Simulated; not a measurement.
# Lu2Mo2C3: the cost of one run

Method: DFT PBE, scalar-relativistic, plane waves, PAW.

3 further runs of the same task are left out: 3 that didn't finish. Runs told in other sessions of the task aren't counted.

## Step 1: The structure to begin with

Symmetry: C2/m, No. 12, monoclinic system. Conventional cell: a = 11.731 Å, b = 3.323 Å, c = 5.700 Å, α = 90.00°, β = 113.37°, γ = 90.00°. Lu (site symmetry m) has 5 C at 2.43 to 2.54 Å in its first shell of neighbours. Mo (site symmetry m) has 4 C at 2.04 to 2.13 Å in its first shell of neighbours. C (site symmetry m) is surrounded by 3 Mo at 2.07 to 2.13 Å and 3 Lu at 2.43 to 2.53 Å. C (site symmetry 2/m) has 2 Mo at 2.04 Å and 4 Lu at 2.54 Å in its first shell of neighbours.

Structure file:

```
CELL_PARAMETERS angstrom
5.86525 -1.66129 -0.01585
5.86525 1.66129 -0.01585
-2.24664 0.00000 5.23869
ATOMIC_POSITIONS crystal
Lu 0.39131 0.39131 0.17954
Lu 0.60869 0.60869 0.82046
Mo 0.15841 0.15841 0.32462
Mo 0.84159 0.84159 0.67538
C 0.24968 0.24968 0.73099
C 0.75032 0.75032 0.26901
C 0.00000 0.00000 0.00000
```

## Step 2: The first run (PBE, 6×6×4 mesh)

The input, input.yaml:

```yaml
crystal:
  lattice:
    - [5.8652456812, -1.6612860623, -0.0158450635]
    - [5.8652456812, 1.6612860623, -0.0158450635]
    - [-2.2466421869, 0.0, 5.2386931615]
  atoms:
    - { symbol: Lu, position: [0.3913086313, 0.3913086313, 0.1795350282] }
    - { symbol: Lu, position: [0.6086913687, 0.6086913687, 0.8204649718] }
    - { symbol: Mo, position: [0.158410675, 0.158410675, 0.3246203294] }
    - { symbol: Mo, position: [0.841589325, 0.841589325, 0.6753796706] }
    - { symbol: C, position: [0.2496821406, 0.2496821406, 0.7309896226] }
    - { symbol: C, position: [0.7503178594, 0.7503178594, 0.2690103774] }
    - { symbol: C, position: [0.0, 0.0, 0.0] }
basis:
  ecutwfc: 420
kpoints:
  mp_grid: { grid: [6, 6, 4] }
hamiltonian:
  xc: pbe
scf:
  occupations: { method: gaussian, width: 0.1 }
output:
  forces: true
  stress: true
  eigenvalues: true
```

On the command line:

```bash
$ dft run input.yaml --threads 8 --pin off --max-ram 14336MiB --backend cpu --events-out ev --progress --plain --runs-dir out
```

**Question.** How long does this run take on 8 threads of Arm Neoverse V2, shared host, and how much memory does it need?

About 2.5 s, with a peak of 0.7 GiB.
